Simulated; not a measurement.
# AsSe3: a trial structure relaxed, part 3 of 3

Aim: relax AsSe3 from this start, anti-Na3As type (P6_3/mmc, No. 194), and see where it ends.

DFT PBE, scalar-relativistic, plane waves, PAW. Earlier steps stand in the parts before.

## Step 4: Relaxing cell and atoms


input.yaml reads:

```yaml
crystal:
  lattice:
    - [4.6259435095, 0.0, 0.0]
    - [-2.3129717547, 4.0061845957, 0.0]
    - [0.0, 0.0, 11.3758927224]
  atoms:
    - { symbol: As, position: [0.3333333333, 0.6666666667, 0.25] }
    - { symbol: As, position: [0.6666666667, 0.3333333333, 0.75] }
    - { symbol: Se, position: [0.0, 0.0, 0.25] }
    - { symbol: Se, position: [0.0, 0.0, 0.75] }
    - { symbol: Se, position: [0.3333333333, 0.6666666667, 0.4917745603] }
    - { symbol: Se, position: [0.6666666667, 0.3333333333, 0.9917745603] }
    - { symbol: Se, position: [0.3333333333, 0.6666666667, 0.0082254397] }
    - { symbol: Se, position: [0.6666666667, 0.3333333333, 0.5082254397] }
basis:
  ecutwfc: 420
kpoints:
  mp_grid: { grid: [12, 12, 4] }
hamiltonian:
  xc: pbe
scf:
  occupations: { method: gaussian, width: 0.1 }
output:
  forces: true
  stress: true
  eigenvalues: true
relax:
  adjacent_minimum: "off"
  f_tol: 0.01
  max_steps: 80
  cell: { stress_tol: 0.05 }
```

The run is started by

```console
dft run input.yaml --threads 1 --pin off --max-ram 2560MiB --backend cpu --events-out ev --progress --plain --runs-dir out
```

Standard output:

```text
Warning: RAYON_NUM_THREADS=1 ignored (pool sized by the plan → 1); use --threads N
Engine: dft, x86_64-unknown-linux-gnu
Pseudopotentials: kind: paw
Pseudopotential: As, paw, valence charge 15, recommended cutoff 420 eV (normal), As.paw
Pseudopotential: Se, paw, valence charge 16, recommended cutoff 420 eV (normal), Se.paw
Functional definition: PBE
  parameter kappa = 0.804
  parameter beta = 0.06672455060314922
  exchange = pbe_x(kappa = kappa, mu = beta*pi^2/3)
  correlation = pbe_c(beta = beta)
Crystal: 8 atoms, lattice volume = 210.822 Å³
Basis set: ecut = 420 eV, 4113 PW (Γ), exchange–correlation on 64×64×160 points (8 copies of the dense FFT grid, shifted against one another)
Bands: 76, of which v1, the nominal top of the filled ones, is band 63 counted from 1 (62 counted from 0)
Symmetry: 24 space group operations
Space group: P63/mmc (ITA 194), of the structure as read, at distance tolerance 6.0e-5 Å
k-points: 57 of 576
Non-local potential: As, projectors of the file, l = 0: 2, l = 1: 2, l = 2: 3, l = 3: 1
Non-local potential: Se, projectors of the file, l = 0: 2, l = 1: 2, l = 2: 3, l = 3: 1
PAW form: soft (Blöchl's): semilocal exchange-correlation on the pseudo side does not see the compensation charge
PAW one-centre angular grid: As, 590 points (default); XC on 64 Gauss nodes
PAW one-centre angular grid: Se, 590 points (default); XC on 64 Gauss nodes
Initial density: superposition of atomic densities (neutral atoms: chi_scale 0, normalization atom), corrected by the library's trained network
Initial wavefunctions: pseudopotential atomic-orbital guess
Functional: x = pbe(κ = 0.804, μ = 0.2195149727645171), c = pbe(β = 0.06672455060314922)
SCF iter   1: F=—  HF=-42524.695007 eV  |F-HF|=—  |Δ(HF+E_count)|=         —  Δρ=6.63e-3  dr2=3.79e-1  ethr=1.77e-3  ⟨swp⟩=6.2  Hψ=15699  notcnv=0  defer=12
preconditioner: auto → LDOS  [metal: Δε(μ)=0.012 eV  Ē_g=9.561 eV  σ=0.100 eV  W_gap=0.06  n_scr=50 (ndim 8)  ℏωp=17.3 eV  f_vac=0.069  D(μ)=6.29/eV (n_scr^D=50)  β→1.0]
SCF iter   2: F=—  HF=-42524.615395 eV  |F-HF|=—  |Δ(HF+E_count)|=   7.96e-2  Δρ=2.41e-3  dr2=1.08e-2  ethr=3.01e-4  ⟨swp⟩=2.0  Hψ=5794  notcnv=0  defer=245
SCF iter   3: F=—  HF=-42524.613524 eV  |F-HF|=—  |Δ(HF+E_count)|=   1.87e-3  Δρ=8.98e-4  dr2=4.45e-3  ethr=8.61e-6  ⟨swp⟩=2.0  Hψ=7407  notcnv=0  defer=245
SCF iter   4: F=—  HF=-42524.612524 eV  |F-HF|=—  |Δ(HF+E_count)|=   1.00e-3  Δρ=2.06e-4  dr2=2.20e-4  ethr=3.53e-6  ⟨swp⟩=2.0  Hψ=6562  notcnv=0  defer=245
SCF iter   5: F=—  HF=-42524.612465 eV  |F-HF|=—  |Δ(HF+E_count)|=   5.90e-5  Δρ=5.58e-5  dr2=6.87e-6  ethr=1.75e-7  ⟨swp⟩=2.0  Hψ=7471  notcnv=0  defer=245
SCF iter   6: F=—  HF=-42524.612553 eV  |F-HF|=—  |Δ(HF+E_count)|=   8.71e-5  Δρ=1.56e-5  dr2=9.00e-7  ethr=5.45e-9  ⟨swp⟩=2.0  Hψ=5509  notcnv=0  defer=241
SCF iter   7: F=-42524.612553 eV  HF=-42524.612553 eV  |F-HF|=9.41e-9  |Δ(HF+E_count)|=   1.20e-7  Δρ=3.84e-6  dr2=4.88e-8  ethr=7.94e-11  ⟨swp⟩=8.3  Hψ=20522  notcnv=0
SCF 1 converged in 7 iterations: F = -42524.612553 eV  dr2 = 4.88e-8
relax step   1: F+E_penalty+E_count = -42524.61255268 eV  Δ(F+E_penalty+E_count) = +0.000e0 eV  max|allowed force component| = 4.486e-3 eV/Å  Δτ_max = 0.0000 Å  P = -0.179 GPa  Ω = 210.822 Å³  (7 SCF iters, dr2 threshold 1.00e-7 eV, accepted)
Crystal: 8 atoms, lattice volume = 209.888 Å³
Initial density: handed on by an earlier stage of this run
Initial wavefunctions: those handed on with the density
iter 1 solved again at ethr=3.89e-7 eV; its pass at ethr=3.10e-3 eV (dr2=4.90e-4 eV) is discarded
SCF iter   1: F=—  HF=-42524.613254 eV  |F-HF|=—  |Δ(HF+E_count)|=         —  Δρ=2.60e-4  dr2=4.50e-4  ethr=3.89e-7  ⟨swp⟩=2.0  Hψ=17548  notcnv=0
preconditioner: auto → LDOS  [metal: Δε(μ)=0.006 eV  Ē_g=9.575 eV  σ=0.100 eV  W_gap=0.03  n_scr=50 (ndim 8)  ℏωp=17.4 eV  f_vac=0.073  D(μ)=6.64/eV (n_scr^D=50)  β→1.0]
SCF iter   2: F=—  HF=-42524.613174 eV  |F-HF|=—  |Δ(HF+E_count)|=   8.08e-5  Δρ=9.92e-5  dr2=2.80e-5  ethr=3.57e-7  ⟨swp⟩=2.0  Hψ=5280  notcnv=0
SCF iter   3: F=—  HF=-42524.613237 eV  |F-HF|=—  |Δ(HF+E_count)|=   6.35e-5  Δρ=2.61e-5  dr2=3.40e-6  ethr=2.22e-8  ⟨swp⟩=2.0  Hψ=6373  notcnv=0
SCF iter   4: F=-42524.613235 eV  HF=-42524.613235 eV  |F-HF|=6.47e-8  |Δ(HF+E_count)|=   1.76e-6  Δρ=6.80e-6  dr2=1.50e-7  ethr=1.40e-10  ⟨swp⟩=3.6  Hψ=18034  notcnv=0
SCF 2 converged in 4 iterations: F = -42524.613235 eV  dr2 = 1.50e-7
relax step   2: F+E_penalty+E_count = -42524.61323527 eV  Δ(F+E_penalty+E_count) = -6.826e-4 eV  max|allowed force component| = 2.690e-3 eV/Å  Δτ_max = 0.0031 Å  P = +0.096 GPa  Ω = 209.888 Å³  energy of the carried Pulay correction = +6.636e-5 eV  (4 SCF iters, dr2 threshold 1.76e-7 eV, accepted)
Crystal: 8 atoms, lattice volume = 210.348 Å³
Basis set: ecut = 420 eV, 4125 PW (Γ), exchange–correlation on 64×64×160 points (8 copies of the dense FFT grid, shifted against one another)
iter 1 solved again at ethr=5.69e-8 eV; its pass at ethr=3.10e-3 eV (dr2=7.17e-5 eV) is discarded
SCF iter   1: F=—  HF=-42524.613311 eV  |F-HF|=—  |Δ(HF+E_count)|=         —  Δρ=1.16e-4  dr2=7.67e-5  ethr=5.69e-8  ⟨swp⟩=2.0  Hψ=17353  notcnv=0
preconditioner: auto → LDOS  [metal: Δε(μ)=0.007 eV  Ē_g=9.568 eV  σ=0.100 eV  W_gap=0.04  n_scr=50 (ndim 8)  ℏωp=17.4 eV  f_vac=0.073  D(μ)=6.67/eV (n_scr^D=50)  β→1.0]
SCF iter   2: F=—  HF=-42524.613315 eV  |F-HF|=—  |Δ(HF+E_count)|=   4.26e-6  Δρ=5.54e-5  dr2=1.30e-5  ethr=5.69e-8  ⟨swp⟩=2.0  Hψ=5448  notcnv=0
SCF iter   3: F=—  HF=-42524.613366 eV  |F-HF|=—  |Δ(HF+E_count)|=   5.15e-5  Δρ=1.52e-5  dr2=1.25e-6  ethr=1.03e-8  ⟨swp⟩=2.0  Hψ=6244  notcnv=0
SCF iter   4: F=—  HF=-42524.613366 eV  |F-HF|=—  |Δ(HF+E_count)|=   3.04e-7  Δρ=3.71e-6  dr2=6.36e-8  ethr=9.94e-10  ⟨swp⟩=2.0  Hψ=6164  notcnv=0
SCF iter   5: F=-42524.613366 eV  HF=-42524.613366 eV  |F-HF|=1.12e-9  |Δ(HF+E_count)|=   1.07e-8  Δρ=1.07e-6  dr2=4.83e-9  ethr=2.03e-11  ⟨swp⟩=4.0  Hψ=14402  notcnv=0
SCF 3 converged in 5 iterations: F = -42524.613366 eV  dr2 = 4.83e-9
relax step   3: F+E_penalty+E_count = -42524.61336603 eV  Δ(F+E_penalty+E_count) = -1.308e-4 eV  max|allowed force component| = 1.827e-3 eV/Å  Δτ_max = 0.0016 Å  P = +0.012 GPa  Ω = 210.348 Å³  energy of the carried Pulay correction = +3.597e-5 eV  (5 SCF iters, dr2 threshold 2.56e-8 eV, accepted)
Initial wavefunctions: pseudopotential atomic-orbital guess (no wavefunctions were taken with the density)
iter 1 solved again at ethr=1.40e-8 eV; its pass at ethr=3.10e-3 eV (dr2=1.76e-5 eV) is discarded
SCF iter   1: F=—  HF=-42524.612501 eV  |F-HF|=—  |Δ(HF+E_count)|=         —  Δρ=1.22e-4  dr2=6.71e-7  ethr=1.40e-8  ⟨swp⟩=3.0  Hψ=27941  notcnv=0
preconditioner: auto → LDOS  [metal: Δε(μ)=0.007 eV  Ē_g=9.568 eV  σ=0.100 eV  W_gap=0.04  n_scr=50 (ndim 8)  ℏωp=17.4 eV  f_vac=0.073  D(μ)=6.68/eV (n_scr^D=50)  β→1.0]
SCF iter   2: F=—  HF=-42524.613333 eV  |F-HF|=—  |Δ(HF+E_count)|=   8.32e-4  Δρ=1.68e-6  dr2=9.26e-9  ethr=5.32e-10  ⟨swp⟩=2.0  Hψ=5701  notcnv=0
SCF iter   3: F=—  HF=-42524.613333 eV  |F-HF|=—  |Δ(HF+E_count)|=   4.21e-9  Δρ=7.99e-7  dr2=1.75e-9  ethr=7.35e-12  ⟨swp⟩=2.0  Hψ=7967  notcnv=0
SCF iter   4: F=—  HF=-42524.613333 eV  |F-HF|=—  |Δ(HF+E_count)|=   1.35e-9  Δρ=2.36e-7  dr2=1.46e-10  ethr=1.39e-12  ⟨swp⟩=2.0  Hψ=7952  notcnv=0
SCF iter   5: F=-42524.613333 eV  HF=-42524.613333 eV  |F-HF|=2.18e-11  |Δ(HF+E_count)|=  1.38e-10  Δρ=8.04e-8  dr2=2.74e-11  ethr=1.00e-12  ⟨swp⟩=4.6  Hψ=16070  notcnv=0
SCF 4 converged in 5 iterations: F = -42524.613333 eV  dr2 = 2.74e-11
relax step   4: F+E_penalty+E_count = -42524.61333342 eV  Δ(F+E_penalty+E_count) = +3.261e-5 eV  max|allowed force component| = 1.825e-3 eV/Å  Δτ_max = 0.0000 Å  P = +0.012 GPa  Ω = 210.348 Å³  stress off target by 2.41e-2 GPa  SCF on the basis re-selected at this cell (its energy is not comparable with the rows above)  (5 SCF iters)
basis re-selected at this cell: Δ(F+E_penalty+E_count) = +3.261e-5 eV, ΔP = -0.000 GPa vs the last step (what re-selecting the basis moved, of the pressure what is left beyond the Pulay correction that the steps carried, after the strain that the cell walked since its last selection, with what the two solves' SCF thresholds leave and, on support functions, any second-order correction that the steps lacked; it is no measure of the basis error at this ecutwfc). This SCF's stress stands 2.41e-2 GPa from its target on what of the cell is left free (relax.cell.stress_tol is 5.00e-2 GPa) and its largest allowed force component is 1.82e-3 eV/Å (relax.f_tol is 1.00e-2 eV/Å): within both
SCF converged after 5 iterations
Free energy (F): -42524.613333 eV
Harris-Foulkes:  -42524.613333 eV  (|F-HF|=2.18e-11)
Internal energy: -42524.579960 eV  (E = F + TS)
E sigma→0 (E₀):  -42524.596647 eV
Entropy (-TS):   -0.033374 eV (-4.172 meV/atom)
Fermi energy:    7.917365 eV
--- Per-component energies (eV) ---
  E_band       = -2949.796607
  E_kinetic    = 901.988737
  E_local      = -18725.530630  (includes V_loc(G=0)·N_el)
  E_nonlocal   = -4909.701913
  E_hartree    = 9373.882780
  E_xc         = -777.414729
  E_vxc        = -738.687186  (∫ρ·V_xc dr)
  E_paw        = -15138.862762  (= ΣΔE_a)
  E_vpaw       = 1774.372077  (= ΣTr[D̂ρ^β])
  E_aug_tail   = -0.003558  (compensation charges beyond the density's cutoff)
  E_ewald      = -13248.937885
  E_smearing   = -0.033374  (= −TS)
  E_closure    = 0.000000  (closes the sum)
  Σ components = -42524.613333   (vs F -42524.613333, Δ=0.00e0)
--- Forces (eV/Å), atoms counted from 1 ---
  atom   1  As     0.00000000    -0.00000000     0.00000000
  atom   2  As    -0.00000000     0.00000000     0.00000000
  atom   3  Se    -0.00000000     0.00000000     0.00000000
  atom   4  Se     0.00000000    -0.00000000     0.00000000
  atom   5  Se    -0.00000000     0.00000000    -0.00182473
  atom   6  Se     0.00000000    -0.00000000    -0.00182473
  atom   7  Se    -0.00000000     0.00000000     0.00182473
  atom   8  Se     0.00000000    -0.00000000     0.00182473
  max |Σ_I F_I| component: 5.55e-17 eV/Å
--- Stress (GPa, compression-positive) ---
        0.005721       0.000000       0.000000
       -0.000000       0.005721       0.000000
        0.000000       0.000000       0.024088
  P = ⅓ Tr σ = 0.0118 GPa (0.118 kbar)
--- Band table (eV; the first three rows and the last of 57) ---
  k-point 0: bands = ["-40.7086", "-40.7086", "-40.7086", "-40.7086", "-40.6924", "-40.6924", "-40.6924", "-40.6924", "-40.5935", "-40.5935", "-40.5935", "-40.5935", "-40.5856", "-40.5856", "-40.5856", "-40.5856", "-40.5625", "-40.5625", "-40.5448", "-40.5448", "-40.4178", "-40.4178", "-40.4178", "-40.4178", "-40.2122", "-40.2122", "-40.2122", "-40.2122", "-40.1452", "-40.1452", "-29.0401", "-29.0401", "-29.0340", "-29.0340", "-29.0340", "-29.0340", "-29.0196", "-29.0196", "-29.0196", "-29.0196", "-7.6212", "-7.2637", "-6.5145", "-5.9373", "-3.1360", "-3.0669", "-1.1924", "-0.9708", "2.0851", "3.0824", "3.0824", "3.3545", "3.3545", "3.6725", "3.6725", "4.0271", "4.0271", "4.1827", "4.6886", "6.5169", "7.0272", "7.5781", "7.5781", "7.6285", "7.9083", "7.9083", "8.1018", "8.1018", "8.4246", "8.4246", "10.2254", "10.6574", "13.2734", "13.9240", "14.0546", "14.5423"]
  k-point 1: bands = ["-40.7086", "-40.7086", "-40.7086", "-40.7086", "-40.6924", "-40.6924", "-40.6924", "-40.6924", "-40.5935", "-40.5935", "-40.5935", "-40.5935", "-40.5856", "-40.5856", "-40.5856", "-40.5856", "-40.5625", "-40.5625", "-40.5448", "-40.5448", "-40.4178", "-40.4178", "-40.4178", "-40.4178", "-40.2122", "-40.2122", "-40.2122", "-40.2122", "-40.1452", "-40.1452", "-29.0401", "-29.0401", "-29.0340", "-29.0340", "-29.0340", "-29.0340", "-29.0196", "-29.0196", "-29.0196", "-29.0196", "-7.5840", "-7.3416", "-6.4062", "-6.0087", "-3.1273", "-3.0787", "-1.1556", "-0.9996", "2.2486", "3.1092", "3.1092", "3.2890", "3.2890", "3.4570", "3.7492", "3.7492", "3.9872", "3.9872", "5.5157", "6.5978", "6.8957", "7.3995", "7.6271", "7.6271", "7.8629", "7.8629", "8.1410", "8.1410", "8.3714", "8.3714", "10.1716", "10.5201", "13.5613", "14.1335", "14.2764", "14.7393"]
  k-point 2: bands = ["-40.7086", "-40.7086", "-40.7086", "-40.7086", "-40.6924", "-40.6924", "-40.6924", "-40.6924", "-40.5935", "-40.5935", "-40.5935", "-40.5935", "-40.5856", "-40.5856", "-40.5856", "-40.5856", "-40.5625", "-40.5625", "-40.5448", "-40.5448", "-40.4178", "-40.4178", "-40.4178", "-40.4178", "-40.2122", "-40.2122", "-40.2122", "-40.2122", "-40.1452", "-40.1452", "-29.0401", "-29.0401", "-29.0340", "-29.0340", "-29.0340", "-29.0340", "-29.0196", "-29.0196", "-29.0196", "-29.0196", "-7.4799", "-7.4799", "-6.1922", "-6.1922", "-3.1045", "-3.1045", "-1.0736", "-1.0736", "2.7234", "2.7234", "3.1846", "3.1846", "3.1846", "3.1846", "3.8817", "3.8817", "3.8817", "3.8817", "6.4523", "6.4523", "6.8670", "6.8670", "7.7456", "7.7456", "7.7456", "7.7456", "8.2504", "8.2504", "8.2504", "8.2504", "10.2685", "10.2685", "14.1474", "14.1474", "14.4771", "14.4771"]
  k-point 56: bands = ["-40.7178", "-40.7178", "-40.7011", "-40.7011", "-40.7011", "-40.7011", "-40.6830", "-40.6830", "-40.5943", "-40.5943", "-40.5898", "-40.5898", "-40.5898", "-40.5898", "-40.5849", "-40.5849", "-40.5528", "-40.5528", "-40.5528", "-40.5528", "-40.4178", "-40.4178", "-40.4178", "-40.4178", "-40.2122", "-40.2122", "-40.2122", "-40.2122", "-40.1451", "-40.1451", "-29.0399", "-29.0399", "-29.0340", "-29.0340", "-29.0340", "-29.0340", "-29.0196", "-29.0196", "-29.0193", "-29.0193", "-5.8802", "-5.8802", "-5.6447", "-5.6447", "-5.3007", "-5.3007", "-3.3618", "-3.3618", "2.0304", "2.0304", "2.1594", "2.1594", "3.8251", "3.8251", "5.4057", "5.4057", "5.9640", "5.9640", "6.7635", "6.7635", "6.8174", "6.8174", "7.3029", "7.3029", "7.7569", "7.7569", "9.6643", "9.6643", "11.0716", "11.0716", "12.2973", "12.2973", "13.0576", "13.0576", "13.4549", "13.4549"]
--- Relaxed structure (3 steps of the walk, 3 accepted, 1 SCFs on fresh bases) ---
  F+E_penalty+E_count = -42524.61333342 eV   max|allowed force component| = 1.825e-3 eV/Å   (the final SCF, on the basis selected at the relaxed cell)
  cell:  # Å, volume = 210.3482 Å³
    - [4.6165524072057815, -2.8808968301213316e-11, 0.0]
    - [-2.3082762035779414, 3.9980516625568128, 0.0]
    - [0.0, 0.0, 11.396528534275388]
  atoms:
    - { symbol: As, position: [0.33333333333333337, 0.6666666666666666, 0.24999999999999997] }
    - { symbol: As, position: [0.6666666666666665, 0.3333333333333333, 0.75] }
    - { symbol: Se, position: [-2.3962333551923058e-33, 3.4613221802996375e-33, 0.24999999999999997] }
    - { symbol: Se, position: [2.8960042026044137e-33, -3.717716415875066e-33, 0.75] }
    - { symbol: Se, position: [0.33333333333333337, 0.6666666666666666, 0.49136482396277503] }
    - { symbol: Se, position: [0.6666666666666665, 0.3333333333333333, 0.9913648239627749] }
    - { symbol: Se, position: [0.33333333333333337, 0.6666666666666666, 0.008635176037224959] }
    - { symbol: Se, position: [0.6666666666666665, 0.3333333333333333, 0.508635176037225] }
```

It took 5.1 min on 1 thread of AMD EPYC 7R43 (Zen 3), shared host; peak memory 0.92 GiB.

Relaxation path:

| step | E - E(step 1) (eV/cell) | largest force component (eV/Å) | pressure (GPa) | volume (Å³) |
| --- | --- | --- | --- | --- |
| 1 | 0.0000 | 0.0045 | -0.18 | 210.82 |
| 2 | -0.0007 | 0.0027 | 0.10 | 209.89 |
| 3 | -0.0008 | 0.0018 | 0.01 | 210.35 |
| 4 | -0.0008 | 0.0018 | 0.01 | 210.35 |

Step 1 is the start. Step 4 repeats the geometry before it on a plane-wave basis chosen anew for that cell, so its energy need not be comparable with the rows above.

|  | before | after | change |
| --- | --- | --- | --- |
| a (Å) | 4.626 | 4.617 | -0.2 % |
| b (Å) | 4.626 | 4.617 | -0.2 % |
| c (Å) | 11.376 | 11.397 | +0.2 % |
| volume (Å³/atom) | 26.35 | 26.29 | -0.2 % |
| shortest distance (Å) | 2.671 | 2.665 | -0.2 % |
| space group (0.01 Å) | P6_3/mmc | P6_3/mmc | same |

The run keeps the 24 symmetry operations of the start, so it could not have lowered the symmetry.

## Step 5: Results

This closing draws on all 3 parts. Changes of volume or cell count from the first structure of part 1.

Formation energies count from the elements, computed with the same settings in runs not shown here.

| quantity | value |
| --- | --- |
| cell | a = 4.617 Å, b = 4.617 Å, c = 11.397 Å, α = 90.00°, β = 90.00°, γ = 120.00° |
| space group | P6_3/mmc (No. 194) |
| volume | 26.29 Å³/atom |
| gap on the mesh | none (metal) |
| formation energy from the elements | +0.269 eV/atom |

What this shows: The space group stayed P6_3/mmc, and from the first guess the volume went from 28.69 to 26.29 Å³/atom. The formation energy of +0.27 eV/atom is positive, so the elements lie lower than this structure; another structure of the compound can lie lower.
